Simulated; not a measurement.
# GaP (oS24): the structure under pressure

Computed with an electronic-structure code (DFT r2SCAN, scalar-relativistic, plane waves, PAW, unless a step's input says otherwise).

## (1) The starting structure

It takes space group Cmcm (No. 63, orthorhombic). Conventional cell: a = 4.621 Å, b = 4.927 Å, c = 13.335 Å, α = 90.00°, β = 90.00°, γ = 90.00°. Ga (site symmetry m) is surrounded by 6 P at 2.33 to 2.56 Å and 2 Ga at 2.61 to 2.64 Å. Around Ga (site symmetry m2m) lie 6 P at 2.31 to 2.58 Å and 2 Ga at 2.61 Å. P (site symmetry m) has 1 P at 2.17 Å and 6 Ga at 2.33 to 2.58 Å as nearest neighbours. Around P (site symmetry m2m) lie 6 Ga at 2.31 to 2.58 Å.

As a file:

```cif
data_structure
_symmetry_space_group_name_H-M 'Cmcm'
_symmetry_Int_Tables_number 63
_cell_length_a 4.6210
_cell_length_b 4.9270
_cell_length_c 13.3350
_cell_angle_alpha 90.000
_cell_angle_beta 90.000
_cell_angle_gamma 90.000
_cell_volume 303.61
loop_
_atom_site_label
_atom_site_type_symbol
_atom_site_symmetry_multiplicity
_atom_site_Wyckoff_symbol
_atom_site_fract_x
_atom_site_fract_y
_atom_site_fract_z
_atom_site_occupancy
Ga1 Ga 8 f 0.50000 0.60640 0.59090 1
Ga2 Ga 4 c 0.50000 0.08490 0.25000 1
P1 P 8 f 0.50000 0.88900 0.07030 1
P2 P 4 c 0.50000 0.60840 0.25000 1
```

## (2) Cell and atoms relaxed at 24 GPa

Input file input.yaml:

```yaml
crystal:
  lattice:
    - [2.3105, -2.4635, 0.0]
    - [2.3105, 2.4635, 0.0]
    - [0.0, 0.0, 13.335]
  atoms:
    - { symbol: Ga, position: [0.8936, 0.1064, 0.5909] }
    - { symbol: Ga, position: [0.1064, 0.8936, 0.4091] }
    - { symbol: Ga, position: [0.1064, 0.8936, 0.0909] }
    - { symbol: Ga, position: [0.8936, 0.1064, 0.9091] }
    - { symbol: Ga, position: [0.4151, 0.5849, 0.25] }
    - { symbol: Ga, position: [0.5849, 0.4151, 0.75] }
    - { symbol: P, position: [0.611, 0.389, 0.0703] }
    - { symbol: P, position: [0.389, 0.611, 0.9297] }
    - { symbol: P, position: [0.389, 0.611, 0.5703] }
    - { symbol: P, position: [0.611, 0.389, 0.4297] }
    - { symbol: P, position: [0.8916, 0.1084, 0.25] }
    - { symbol: P, position: [0.1084, 0.8916, 0.75] }
scf:
  occupations: { method: gaussian, width: 0.1 }
output:
  forces: true
  stress: true
  eigenvalues: true
  write_density: true
  write_potential: true
  elf: true
  volumetric_format: npy
hamiltonian:
  xc: r2scan
basis:
  ecutwfc: 500
kpoints:
  mp_grid: { grid: [12, 12, 4] }
relax:
  f_tol: 0.005
  max_steps: 60
  cell: { stress_tol: 0.05, p_target: 24 }
```

Command:

```sh
$ dft run input.yaml --threads 4 --pin off --max-ram 10240MiB --backend cpu --events-out ev --progress --plain --runs-dir out
```

What time and memory should one allow on 4 threads of Arm Neoverse V2, shared host?

About 7.8 min, with a peak of 1.7 GiB.
